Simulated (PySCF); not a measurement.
# C2H9BSi (SMILES CB(C)[SiH3]) at 6 levels

We compute a comparison of 6 runs (HF/STO-3G, HF/def2-SVP, M06-2X/6-31G, B3LYP/6-31G*, wB97X/cc-pVDZ, CCSD(T)/6-31G) of C2H9BSi. 

The calculation is run with PySCF 2.14.0.

## (1) Starting point

C2H9BSi has 13 atoms, charge 0, and is taken as a singlet. As SMILES, `CB(C)[SiH3]`. The shape is that of a PBE0-D4/def2-TZVP optimisation.

Bond lengths: C1–B2 1.561 Å, B2–C3 1.560 Å, B2–Si4 2.032 Å, C1–H5 1.092 Å, C1–H6 1.103 Å, C1–H7 1.094 Å, C3–H8 1.093 Å, C3–H9 1.103 Å, C3–H10 1.094 Å, Si4–H11 1.495 Å, Si4–H12 1.491 Å, Si4–H13 1.493 Å. Some angles: C1–B2–C3 120.7°, C1–B2–Si4 118.6°, C3–B2–Si4 120.7°, B2–C1–H5 115.9°, B2–C1–H6 104.3°, B2–C1–H7 114.1°, B2–C3–H8 114.8°, B2–C3–H9 105.1°, B2–C3–H10 114.5°, B2–Si4–H11 108.5°.

## (2) Energy and forces at HF/STO-3G (run 1)

start.xyz reads:

```xyz
13

C     -0.035800     1.487700    -0.699500
B      0.102500     0.139100     0.073900
C      1.138500    -0.012500     1.231000
Si    -1.064600    -1.427100    -0.484900
H     -0.401900     1.413200    -1.725700
H     -0.812900     2.041300    -0.145800
H      0.860900     2.113600    -0.669500
H      0.817500    -0.659500     2.050800
H      2.001800    -0.527900     0.778300
H      1.515800     0.933400     1.629800
H     -0.475500    -2.042000    -1.713900
H     -1.181600    -2.506300     0.537400
H     -2.444300    -0.987800    -0.847000
```

job.py reads:

```python
import pyscf.grad
from pyscf import gto

mol = gto.M(
    atom='start.xyz',
    basis='sto-3g',
    verbose=3,
    max_memory=1860,
)

mf = mol.RHF()
mf.conv_tol = 1e-10
mf.kernel()
if not mf.converged:
    mf = mf.newton().run(mf.mo_coeff, mf.mo_occ)

etot = mf.e_tot
print('E(%s) = %.9f' % ('HF', etot))
grad = mf.Gradients().kernel()
mf.analyze()
```

Launch:

```bash
$ OMP_NUM_THREADS=1 python job.py
```

Output:

```text
converged SCF energy = -390.031447979662
[... 12 lines left out ...]
MO #3   energy= -11.00115204027    occ= 2
[... 5 lines left out ...]
MO #9   energy= -0.927066699889595 occ= 2
[... 5 lines left out ...]
MO #15  energy= -0.509711406254694 occ= 2
[... 5 lines left out ...]
MO #21  energy= 0.255116075512338  occ= 0
[... 5 lines left out ...]
MO #27  energy= 0.690859142653524  occ= 0
[... 5 lines left out ...]
MO #33  energy= 0.87778536572442   occ= 0
[... 14 lines left out ...]
Dipole moment(X, Y, Z, Debye):  0.38399,  0.54310,  0.30296
```

It took 1.9 s on 1 thread of Arm Neoverse V1, shared host; peak memory 0.12 GiB.

## (3) Energy and forces at HF/def2-SVP (run 2)

job.py reads:

```python
from pyscf import gto

molecule = gto.M(
    atom=[
    ('C', (-0.035800, 1.487700, -0.699500)),
    ('B', (0.102500, 0.139100, 0.073900)),
    ('C', (1.138500, -0.012500, 1.231000)),
    ('Si', (-1.064600, -1.427100, -0.484900)),
    ('H', (-0.401900, 1.413200, -1.725700)),
    ('H', (-0.812900, 2.041300, -0.145800)),
    ('H', (0.860900, 2.113600, -0.669500)),
    ('H', (0.817500, -0.659500, 2.050800)),
    ('H', (2.001800, -0.527900, 0.778300)),
    ('H', (1.515800, 0.933400, 1.629800)),
    ('H', (-0.475500, -2.042000, -1.713900)),
    ('H', (-1.181600, -2.506300, 0.537400)),
    ('H', (-2.444300, -0.987800, -0.847000)),
],
    max_memory=1860,
    verbose=3,
    spin=0,
    basis='def2-svp',
)

myscf = molecule.RHF()
myscf.conv_tol = 1e-10
myscf.kernel()
if not myscf.converged:
    myscf = myscf.newton().run(myscf.mo_coeff, myscf.mo_occ)

e_tot = myscf.e_tot
print('E = %.10f Eh' % e_tot)
grad = myscf.nuc_grad_method().kernel()
myscf.analyze()
```

Launch:

```bash
$ OMP_NUM_THREADS=1 python job.py
```

Output:

```text
converged SCF energy = -394.417560912905
[... 24 lines left out ...]
MO #15  energy= -0.550657160662976 occ= 2
[... 17 lines left out ...]
MO #33  energy= 0.367241151140229  occ= 0
[... 17 lines left out ...]
MO #51  energy= 0.856770686016984  occ= 0
[... 17 lines left out ...]
MO #69  energy= 1.64584422114763   occ= 0
[... 17 lines left out ...]
MO #87  energy= 2.29284939515117   occ= 0
[... 17 lines left out ...]
MO #105 energy= 3.3625567178211    occ= 0
[... 14 lines left out ...]
Dipole moment(X, Y, Z, Debye):  0.75746,  1.05997,  0.46647
```

It took 9.9 s on 1 thread of Arm Neoverse V1, shared host; peak memory 0.23 GiB.

Runs 3 to 5 aren't shown in full; the table further down has their settings and results.

## (4) A single-point energy at CCSD(T)/6-31G (run 6)

input.py reads:

```python
from pyscf import gto, cc

system = gto.M(
    atom='''
C     -0.067652     2.811346    -1.321863
B      0.193697     0.262861     0.139651
C      2.151453    -0.023622     2.326253
Si    -2.011802    -2.696828    -0.916328
H     -0.759481     2.670561    -3.261100
H     -1.536158     3.857498    -0.275522
H      1.626865     3.994125    -1.265172
H      1.544851    -1.246274     3.875450
H      3.782854    -0.997586     1.470774
H      2.864447     1.763870     3.079876
H     -0.898565    -3.858821    -3.238802
H     -2.232900    -4.736221     1.015539
H     -4.619058    -1.866671    -1.600598
''',
    spin=0,
    basis='6-31g',
    verbose=3,
    unit='bohr',
    max_memory=1860,
)

hf = system.RHF()
hf.conv_tol = 1e-10
hf.kernel()
if not hf.converged:
    hf = hf.newton().run(hf.mo_coeff, hf.mo_occ)

mycc = cc.CCSD(hf, frozen=8)
mycc.kernel()
e_t = mycc.ccsd_t()
energy = mycc.e_tot + e_t
print('Final energy', energy)
dip = hf.dip_moment()
pop, q = hf.mulliken_pop()
```

Launch:

```bash
$ OMP_NUM_THREADS=1 python input.py
```

Output:

```text
converged SCF energy = -394.482591355987
[... 2 lines left out ...]
Final energy -394.83546104891616
Dipole moment(X, Y, Z, Debye):  0.79474,  1.10677,  0.48024
[... 72 lines left out ...]
charge of   12H =     -0.18410
```

Run time: 6 s. Hardware: 1 thread of Arm Neoverse V1, shared host; peak memory 0.19 GiB.

## (5) All runs side by side

| run | level | integration grid | task | energy (Eh) | dipole moment (D) of the reference | HOMO energy (eV) | LUMO energy (eV) | wall time |
| --- | --- | --- | --- | --- | --- | --- | --- | --- |
| 1 | HF/STO-3G | – | gradient | -390.031448 | 0.73 | -8.71 | 6.94 | 1.9 s |
| 2 | HF/def2-SVP | – | gradient | -394.417561 | 1.38 | -10.53 | 2.41 | 9.9 s |
| 3 | M06-2X/6-31G | 5 | gradient | -395.797747 | 1.48 | -8.64 | -0.08 | 36 s |
| 4 | B3LYP/6-31G* (spherical functions) | 5 | gradient | -395.964645 | 1.47 | -7.24 | -1.19 | 32 s |
| 5 | wB97X/cc-pVDZ | 5 | gradient | -395.925186 | 1.40 | -9.87 | 1.07 | 78 s |
| 6 | CCSD(T)/6-31G | – | energy | -394.835461 | 1.44 | -10.41 | 2.66 | 6 s |

## (6) What came out

```
                                          quantity          value
                               run 6: total energy  -394.83546 Eh
       run 6: dipole moment (Hartree–Fock density)         1.44 D
        run 6: HOMO energy (Hartree–Fock orbitals)      -10.41 eV
        run 6: LUMO energy (Hartree–Fock orbitals)        2.66 eV
      run 6: HOMO–LUMO gap (Hartree–Fock orbitals)       13.07 eV
run 6: correlation energy (8 core orbitals frozen)     -352.9 mEh
                             run 6: (T) correction      -7.51 mEh
                              run 6: T1 diagnostic          0.009
```

In words: Over runs 1, 2, 3, 4, 5 the dipole moment (its size) runs from 0.73 D (HF/STO-3G) to 1.48 D (M06-2X/6-31G). The two ends differ in method and basis. Over runs 1, 2, 3, 4, 5 the HOMO–LUMO gap runs from 6.05 eV (B3LYP/6-31G*) to 15.65 eV (HF/STO-3G). Totals of different functionals can't be ranked against each other. In run 1 the basis is minimal, so the values are rough. All runs together took 2.7 min, the longest 78 s.
